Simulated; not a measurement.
# PN: one candidate structure, part 2 of 2

Where does PN go from the start given, ZrBr type (R-3m, No. 166)?

DFT PBE, scalar-relativistic, plane waves, PAW. The steps go on from the part before.

**4. Relaxing cell and atoms (candidate A)**

input.yaml reads:

```yaml
crystal:
  lattice:
    - [1.4181304552, 0.818758, 7.1787757781]
    - [-1.4181304552, 0.818758, 7.1787757781]
    - [0.0, -1.6375160001, 7.1787757781]
  atoms:
    - { symbol: P, position: [0.2087962851, 0.2087962851, 0.2087962851] }
    - { symbol: P, position: [0.7912037149, 0.7912037149, 0.7912037149] }
    - { symbol: "N", position: [0.4238920045, 0.4238920045, 0.4238920045] }
    - { symbol: "N", position: [0.5761079955, 0.5761079955, 0.5761079955] }
basis:
  ecutwfc: 420
kpoints:
  mp_grid: { grid: [12, 12, 12] }
hamiltonian:
  xc: pbe
scf:
  occupations: { method: gaussian, width: 0.01 }
output:
  forces: true
  stress: true
  eigenvalues: true
relax:
  adjacent_minimum: "off"
  f_tol: 0.01
  max_steps: 80
  cell: { stress_tol: 0.05 }
```

Launch:

```
$ dft run input.yaml --threads 1 --pin off --max-ram 2560MiB --backend cpu --events-out ev --progress --plain --runs-dir out
```

Standard output:

```text
Warning: RAYON_NUM_THREADS=1 ignored (pool sized by the plan → 1); use --threads N
basis.fft_grid_basis auto: the FFT boxes are laid along the combinations [[1, 0, -1], [0, 1, -1], [0, 0, 1]] of the cell's own vectors, 2.836, 2.836 and 7.363 Å long. The dense box has 20×20×50 points. Along the cell's own vectors, as sized, it would have 50×50×50, 6.25 times as many. Of the 12 symmetry operations that the crystal satisfies within crystal.symmetry.tolerance (time reversal apart; of a slab, those that keep its plane) the dense box along the cell's own vectors carries 12, and the one as laid loses 8 of those. basis.fft_grid_basis: typed keeps the cell's own vectors: state it where this run's energies or levels are differenced outside the engine with another run's, or held beside a run that keeps those vectors.
Engine: dft, aarch64-unknown-linux-gnu
Pseudopotentials: kind: paw
Pseudopotential: P, paw, valence charge 5, recommended cutoff 420 eV (normal), P.paw
Pseudopotential: N, paw, valence charge 5, recommended cutoff 420 eV (normal), N.paw
Functional definition: PBE
  parameter kappa = 0.804
  parameter beta = 0.06672455060314922
  exchange = pbe_x(kappa = kappa, mu = beta*pi^2/3)
  correlation = pbe_c(beta = beta)
Crystal: 4 atoms, lattice volume = 50.012 Å³
Basis set: ecut = 420 eV, 989 PW (Γ), FFT grids on a1−a3, a2−a3, a3, exchange–correlation on 40×40×100 points (8 copies of the dense FFT grid, shifted against one another)
Bands: 14, of which v1, the nominal top of the filled ones, is band 10 counted from 1 (9 counted from 0)
Symmetry: 12 space group operations
Space group: R-3m (ITA 166), of the structure as read, at distance tolerance 3.7e-5 Å
k-points: 189 of 1728
Non-local potential: P, projectors of the file, l = 0: 2, l = 1: 2, l = 2: 2
Non-local potential: N, projectors of the file, l = 0: 2, l = 1: 2, l = 2: 1
PAW form: soft (Blöchl's): semilocal exchange-correlation on the pseudo side does not see the compensation charge
PAW one-centre angular grid: P, 110 points (default); XC on 64 Gauss nodes
PAW one-centre angular grid: N, 110 points (default); XC on 64 Gauss nodes
Initial density: superposition of atomic densities (neutral atoms: chi_scale 0, normalization atom), corrected by the library's trained network
Initial wavefunctions: pseudopotential atomic-orbital guess
Functional: x = pbe(κ = 0.804, μ = 0.2195149727645171), c = pbe(β = 0.06672455060314922)
SCF iter   1: F=—  HF=-2278.442209 eV  |F-HF|=—  |Δ(HF+E_count)|=         —  Δρ=1.24e-2  dr2=3.27e-2  ethr=1.77e-3  ⟨swp⟩=8.0  Hψ=20339  notcnv=0
preconditioner: auto → none  [insulator: Δε(μ)=0.076 eV  Ē_g=12.907 eV  σ=0.010 eV  W_gap=1.00  n_scr=4 (ndim 8)  ℏωp=23.5 eV  f_vac=0.179  D(μ)=0.00/eV (n_scr^D=0)  ε∞_Penn≈4.3]
SCF iter   2: F=—  HF=-2278.435110 eV  |F-HF|=—  |Δ(HF+E_count)|=   7.10e-3  Δρ=4.33e-3  dr2=3.48e-3  ethr=1.64e-4  ⟨swp⟩=2.8  Hψ=6319  notcnv=0
SCF iter   3: F=—  HF=-2278.435817 eV  |F-HF|=—  |Δ(HF+E_count)|=   7.07e-4  Δρ=2.04e-3  dr2=1.98e-3  ethr=1.74e-5  ⟨swp⟩=2.3  Hψ=5057  notcnv=0
SCF iter   4: F=—  HF=-2278.435621 eV  |F-HF|=—  |Δ(HF+E_count)|=   1.96e-4  Δρ=7.38e-4  dr2=4.44e-4  ethr=9.91e-6  ⟨swp⟩=3.0  Hψ=5075  notcnv=0
SCF iter   5: F=—  HF=-2278.435573 eV  |F-HF|=—  |Δ(HF+E_count)|=   4.82e-5  Δρ=2.32e-4  dr2=1.28e-5  ethr=2.22e-6  ⟨swp⟩=2.0  Hψ=4136  notcnv=0
SCF iter   6: F=—  HF=-2278.435575 eV  |F-HF|=—  |Δ(HF+E_count)|=   2.62e-6  Δρ=4.73e-5  dr2=6.16e-7  ethr=6.41e-8  ⟨swp⟩=2.3  Hψ=4429  notcnv=0
SCF iter   7: F=-2278.435576 eV  HF=-2278.435576 eV  |F-HF|=1.57e-8  |Δ(HF+E_count)|=   8.05e-7  Δρ=6.37e-6  dr2=1.24e-8  ethr=5.00e-10  ⟨swp⟩=8.0  Hψ=16563  notcnv=0
SCF 1 converged in 7 iterations: F = -2278.435576 eV  dr2 = 1.24e-8
relax step   1: F+E_penalty+E_count = -2278.43557625 eV  Δ(F+E_penalty+E_count) = +0.000e0 eV  max|allowed force component| = 4.686e-2 eV/Å  Δτ_max = 0.0000 Å  P = +0.019 GPa  Ω = 50.012 Å³  (7 SCF iters, dr2 threshold 1.00e-7 eV, accepted)
Crystal: 4 atoms, lattice volume = 50.101 Å³
Initial density: handed on by an earlier stage of this run
Initial wavefunctions: those handed on with the density
iter 1 solved again at ethr=4.61e-7 eV; its pass at ethr=3.10e-3 eV (dr2=9.23e-5 eV) is discarded
SCF iter   1: F=—  HF=-2278.435612 eV  |F-HF|=—  |Δ(HF+E_count)|=         —  Δρ=8.45e-4  dr2=9.55e-5  ethr=4.61e-7  ⟨swp⟩=3.5  Hψ=22411  notcnv=0
preconditioner: auto → none  [insulator: Δε(μ)=0.058 eV  Ē_g=12.916 eV  σ=0.010 eV  W_gap=1.00  n_scr=4 (ndim 8)  ℏωp=23.5 eV  f_vac=0.178  D(μ)=0.00/eV (n_scr^D=0)  ε∞_Penn≈4.3]
SCF iter   2: F=—  HF=-2278.435611 eV  |F-HF|=—  |Δ(HF+E_count)|=   1.44e-6  Δρ=4.24e-4  dr2=2.59e-5  ethr=4.61e-7  ⟨swp⟩=2.1  Hψ=4166  notcnv=0
SCF iter   3: F=—  HF=-2278.435621 eV  |F-HF|=—  |Δ(HF+E_count)|=   1.02e-5  Δρ=2.29e-4  dr2=4.03e-5  ethr=1.30e-7  ⟨swp⟩=2.1  Hψ=4397  notcnv=0
SCF iter   4: F=—  HF=-2278.435613 eV  |F-HF|=—  |Δ(HF+E_count)|=   8.34e-6  Δρ=3.59e-5  dr2=4.91e-7  ethr=1.30e-7  ⟨swp⟩=2.4  Hψ=4061  notcnv=0
SCF iter   5: F=-2278.435612 eV  HF=-2278.435612 eV  |F-HF|=1.72e-9  |Δ(HF+E_count)|=   3.69e-8  Δρ=9.79e-6  dr2=2.05e-8  ethr=2.00e-9  ⟨swp⟩=6.3  Hψ=13773  notcnv=0
SCF 2 converged in 5 iterations: F = -2278.435612 eV  dr2 = 2.05e-8
relax step   2: F+E_penalty+E_count = -2278.43561249 eV  Δ(F+E_penalty+E_count) = -3.624e-5 eV  max|allowed force component| = 2.516e-2 eV/Å  Δτ_max = 0.0053 Å  P = -0.115 GPa  Ω = 50.101 Å³  energy of the carried Pulay correction = -2.028e-4 eV  (5 SCF iters, dr2 threshold 4.00e-7 eV, accepted)
Crystal: 4 atoms, lattice volume = 50.071 Å³
iter 1 solved again at ethr=1.66e-8 eV; its pass at ethr=3.10e-3 eV (dr2=3.32e-6 eV) is discarded
SCF iter   1: F=—  HF=-2278.435728 eV  |F-HF|=—  |Δ(HF+E_count)|=         —  Δρ=1.20e-4  dr2=3.02e-6  ethr=1.66e-8  ⟨swp⟩=3.5  Hψ=21697  notcnv=0
preconditioner: auto → none  [insulator: Δε(μ)=0.058 eV  Ē_g=12.917 eV  σ=0.010 eV  W_gap=1.00  n_scr=4 (ndim 8)  ℏωp=23.5 eV  f_vac=0.178  D(μ)=0.00/eV (n_scr^D=0)  ε∞_Penn≈4.3]
SCF iter   2: F=—  HF=-2278.435726 eV  |F-HF|=—  |Δ(HF+E_count)|=   1.71e-6  Δρ=6.15e-5  dr2=1.30e-6  ethr=1.51e-8  ⟨swp⟩=2.6  Hψ=4205  notcnv=0
SCF iter   3: F=—  HF=-2278.435726 eV  |F-HF|=—  |Δ(HF+E_count)|=   5.15e-9  Δρ=3.92e-5  dr2=9.08e-7  ethr=6.51e-9  ⟨swp⟩=2.4  Hψ=4208  notcnv=0
SCF iter   4: F=-2278.435726 eV  HF=-2278.435726 eV  |F-HF|=7.51e-10  |Δ(HF+E_count)|=   1.74e-7  Δρ=6.85e-6  dr2=7.32e-9  ethr=4.25e-10  ⟨swp⟩=5.0  Hψ=14678  notcnv=0
SCF 3 converged in 4 iterations: F = -2278.435726 eV  dr2 = 7.32e-9
relax step   3: F+E_penalty+E_count = -2278.43572581 eV  Δ(F+E_penalty+E_count) = -1.133e-4 eV  max|allowed force component| = 1.479e-2 eV/Å  Δτ_max = 0.0008 Å  P = -0.058 GPa  Ω = 50.071 Å³  energy of the carried Pulay correction = -1.350e-4 eV  (4 SCF iters, dr2 threshold 8.50e-8 eV, accepted)
Crystal: 4 atoms, lattice volume = 50.057 Å³
iter 1 solved again at ethr=7.43e-9 eV; its pass at ethr=3.10e-3 eV (dr2=1.49e-6 eV) is discarded
SCF iter   1: F=—  HF=-2278.435774 eV  |F-HF|=—  |Δ(HF+E_count)|=         —  Δρ=9.14e-5  dr2=1.42e-6  ethr=7.43e-9  ⟨swp⟩=3.1  Hψ=21433  notcnv=0
preconditioner: auto → none  [insulator: Δε(μ)=0.062 eV  Ē_g=12.920 eV  σ=0.010 eV  W_gap=1.00  n_scr=4 (ndim 8)  ℏωp=23.5 eV  f_vac=0.178  D(μ)=0.00/eV (n_scr^D=0)  ε∞_Penn≈4.3]
SCF iter   2: F=—  HF=-2278.435773 eV  |F-HF|=—  |Δ(HF+E_count)|=   1.10e-6  Δρ=4.43e-5  dr2=4.03e-7  ethr=7.10e-9  ⟨swp⟩=2.4  Hψ=3623  notcnv=0
SCF iter   3: F=—  HF=-2278.435773 eV  |F-HF|=—  |Δ(HF+E_count)|=   1.49e-7  Δρ=2.74e-5  dr2=6.90e-7  ethr=2.01e-9  ⟨swp⟩=2.7  Hψ=5188  notcnv=0
SCF iter   4: F=-2278.435773 eV  HF=-2278.435773 eV  |F-HF|=7.28e-12  |Δ(HF+E_count)|=   1.39e-7  Δρ=2.89e-6  dr2=2.42e-9  ethr=6.83e-11  ⟨swp⟩=5.4  Hψ=15004  notcnv=0
SCF 4 converged in 4 iterations: F = -2278.435773 eV  dr2 = 2.42e-9
relax step   4: F+E_penalty+E_count = -2278.43577259 eV  Δ(F+E_penalty+E_count) = -4.678e-5 eV  max|allowed force component| = 1.834e-3 eV/Å  Δτ_max = 0.0007 Å  P = -0.016 GPa  Ω = 50.057 Å³  energy of the carried Pulay correction = -1.020e-4 eV  (4 SCF iters, dr2 threshold 1.37e-8 eV, accepted)
Initial wavefunctions: pseudopotential atomic-orbital guess (no wavefunctions were taken with the density)
iter 1 solved again at ethr=8.41e-7 eV; its pass at ethr=3.10e-3 eV (dr2=1.68e-4 eV) is discarded
SCF iter   1: F=—  HF=-2278.435873 eV  |F-HF|=—  |Δ(HF+E_count)|=         —  Δρ=6.10e-6  dr2=4.14e-9  ethr=8.41e-7  ⟨swp⟩=3.3  Hψ=29163  notcnv=0
eigensolver tolerance schedule: the retry pair's looser diagonalisation over-reported the residual by 40658.24 of it (diagonalisation noise at an unbounded share of the residual, at the tolerance the schedule requests for it); recorded, not acted on — ethr = c·dr2/N_el stays at c = 1.0e-1
SCF iter   2: F=—  HF=-2278.435872 eV  |F-HF|=—  |Δ(HF+E_count)|=   9.28e-7  Δρ=3.35e-6  dr2=1.43e-9  ethr=2.07e-11  ⟨swp⟩=4.8  Hψ=8692  notcnv=0
SCF iter   3: F=—  HF=-2278.435872 eV  |F-HF|=—  |Δ(HF+E_count)|=   3.81e-8  Δρ=1.27e-6  dr2=2.92e-10  ethr=7.14e-12  ⟨swp⟩=2.1  Hψ=4566  notcnv=0
SCF iter   4: F=—  HF=-2278.435872 eV  |F-HF|=—  |Δ(HF+E_count)|=   5.94e-9  Δρ=4.29e-7  dr2=1.22e-10  ethr=1.46e-12  ⟨swp⟩=2.6  Hψ=4809  notcnv=0
SCF iter   5: F=—  HF=-2278.435872 eV  |F-HF|=—  |Δ(HF+E_count)|=  3.98e-10  Δρ=3.03e-7  dr2=5.91e-11  ethr=1.00e-12  ⟨swp⟩=2.4  Hψ=4111  notcnv=0
SCF iter   6: F=-2278.435872 eV  HF=-2278.435872 eV  |F-HF|=9.09e-13  |Δ(HF+E_count)|=  2.59e-11  Δρ=1.39e-7  dr2=9.47e-12  ethr=1.00e-12  ⟨swp⟩=5.1  Hψ=9820  notcnv=0
SCF 5 converged in 6 iterations: F = -2278.435872 eV  dr2 = 9.47e-12
relax step   5: F+E_penalty+E_count = -2278.43587184 eV  Δ(F+E_penalty+E_count) = -9.925e-5 eV  max|allowed force component| = 1.816e-3 eV/Å  Δτ_max = 0.0000 Å  P = -0.013 GPa  Ω = 50.057 Å³  stress off target by 3.50e-2 GPa  SCF on the basis re-selected at this cell (its energy is not comparable with the rows above)  (6 SCF iters)
basis re-selected at this cell: Δ(F+E_penalty+E_count) = -9.925e-5 eV, ΔP = +0.004 GPa vs the last step (what re-selecting the basis moved, of the pressure what is left beyond the Pulay correction that the steps carried, after the strain that the cell walked since its last selection, with what the two solves' SCF thresholds leave and, on support functions, any second-order correction that the steps lacked; it is no measure of the basis error at this ecutwfc). This SCF's stress stands 3.50e-2 GPa from its target on what of the cell is left free (relax.cell.stress_tol is 5.00e-2 GPa) and its largest allowed force component is 1.82e-3 eV/Å (relax.f_tol is 1.00e-2 eV/Å): within both
SCF converged after 6 iterations
Free energy (F): -2278.435872 eV
Harris-Foulkes:  -2278.435872 eV  (|F-HF|=9.09e-13)
Internal energy: -2278.435872 eV  (E = F + TS)
E sigma→0 (E₀):  -2278.435872 eV
Fermi energy:    9.834717 eV
--- Per-component energies (eV) ---
  E_band       = -13.547620
  E_kinetic    = 414.393476
  E_local      = -1027.488008  (includes V_loc(G=0)·N_el)
  E_nonlocal   = 155.104298
  E_hartree    = 388.361254
  E_xc         = -247.310090
  E_vxc        = -279.991331  (∫ρ·V_xc dr)
  E_paw        = -1392.154735  (= ΣΔE_a)
  E_vpaw       = -52.288763  (= ΣTr[D̂ρ^β])
  E_aug_tail   = 0.000196  (compensation charges beyond the density's cutoff)
  E_ewald      = -569.342263
  E_smearing   = -0.000000  (= −TS)
  E_closure    = 0.000000  (closes the sum)
  Σ components = -2278.435872   (vs F -2278.435872, Δ=0.00e0)
--- Forces (eV/Å), atoms counted from 1 ---
  atom   1  P      0.00000000     0.00000000    -0.00051499
  atom   2  P     -0.00000000    -0.00000000     0.00051499
  atom   3  N     -0.00000000    -0.00000000     0.00181587
  atom   4  N      0.00000000     0.00000000    -0.00181587
  max |Σ_I F_I| component: 8.67e-19 eV/Å
--- Stress (GPa, compression-positive) ---
       -0.035043       0.000000       0.000000
        0.000000      -0.035043      -0.000000
        0.000000      -0.000000       0.032365
  P = ⅓ Tr σ = -0.0126 GPa (-0.126 kbar)
--- Band table (eV; the first three rows and the last of 189) ---
  k-point 0: bands = ["-13.0533", "-11.7173", "-3.4494", "2.7865", "3.6126", "3.6126", "3.8717", "3.8717", "5.8803", "9.7037", "10.6669", "10.6669", "10.8950", "13.9328"]
  k-point 1: bands = ["-12.9158", "-11.5943", "-3.3474", "2.7745", "2.8385", "3.2268", "3.3991", "3.7281", "6.1022", "9.8035", "10.4098", "10.8863", "11.3998", "13.7379"]
  k-point 2: bands = ["-12.5081", "-11.2324", "-3.0888", "1.1880", "1.5313", "2.9003", "3.2281", "3.3558", "6.3436", "8.4236", "11.0318", "11.3196", "12.4913", "13.6625"]
  k-point 188: bands = ["-13.0484", "-11.7265", "-3.4006", "2.4873", "3.6112", "3.6112", "3.8740", "3.8740", "6.3325", "9.5833", "10.6658", "10.6658", "10.9069", "13.9376"]
--- Relaxed structure (4 steps of the walk, 4 accepted, 1 SCFs on fresh bases) ---
  F+E_penalty+E_count = -2278.43587184 eV   max|allowed force component| = 1.816e-3 eV/Å   (the final SCF, on the basis selected at the relaxed cell)
  cell:  # Å, volume = 50.0566 Å³
    - [1.4186915837395715, 0.8190819677524294, 7.179510819090393]
    - [-1.4186915837395715, 0.8190819677524294, 7.179510819090393]
    - [4.542990814288791e-34, -1.6381639355548652, 7.179510819084689]
  atoms:
    - { symbol: P, position: [0.20862666902794752, 0.20862666902794752, 0.20862666902794752] }
    - { symbol: P, position: [0.7913733309720523, 0.7913733309720523, 0.7913733309720523] }
    - { symbol: N, position: [0.42410920023148746, 0.42410920023148746, 0.42410920023148746] }
    - { symbol: N, position: [0.5758907997685122, 0.5758907997685122, 0.5758907997685122] }
```

Run time: 40 s. Hardware: 1 thread of Arm Neoverse V2, shared host; peak memory 0.4 GiB.

Relaxation path:

| step | energy from step 1 (eV/cell) | largest force component (eV/Å) | pressure (GPa) | volume (Å³) |
| --- | --- | --- | --- | --- |
| 1 | 0.0000 | 0.0469 | 0.02 | 50.01 |
| 2 | 0.0000 | 0.0252 | -0.12 | 50.10 |
| 3 | -0.0002 | 0.0148 | -0.06 | 50.07 |
| 4 | -0.0002 | 0.0018 | -0.02 | 50.06 |
| 5 | -0.0003 | 0.0018 | -0.01 | 50.06 |

Step 1 is the start. Step 5 repeats the geometry before it on a plane-wave basis chosen anew for that cell, so its energy need not be comparable with the rows above.

Lengths and angles in the start's conventional setting:

|  | before | after | change |
| --- | --- | --- | --- |
| a (Å) | 2.836 | 2.837 | 0.0 % |
| b (Å) | 2.836 | 2.837 | 0.0 % |
| c (Å) | 21.536 | 21.539 | 0.0 % |
| volume (Å³/atom) | 12.50 | 12.51 | +0.1 % |
| shortest distance (Å) | 1.794 | 1.794 | 0.0 % |
| space group (0.01 Å) | R-3m | R-3m | same |

Forces and stress were held to the start's 12 operations: a distortion of lower symmetry was not tested.

**5. Ranking**

What follows sums up all 2 parts.

Formation energies count from the elements, computed with the same settings in runs not shown here.

Rows marked E are candidates relaxed earlier by the same steps.

```
candidate                                  start  space group at the end  atoms  volume (Å³/atom)  energy above the lowest (meV/atom)  gap on the mesh (eV)  formation energy (eV/atom)
        A              ZrBr type (R-3m, No. 166)                    R-3m      4             12.51                                 0.0                  0.06                      +0.235
       E1  hexagonal BN type (P6_3/mmc, No. 194)                P6_3/mmc      4             17.82                               898.6                  0.00                      +1.133
```

What this shows: The lowest is A, in R-3m; E1 follows 899 meV/atom higher. The ranking holds among these candidates alone. The lowest formation energy here, +0.23 eV/atom, is positive, so the elements lie lower than the structures tried; another structure of the compound can lie lower.
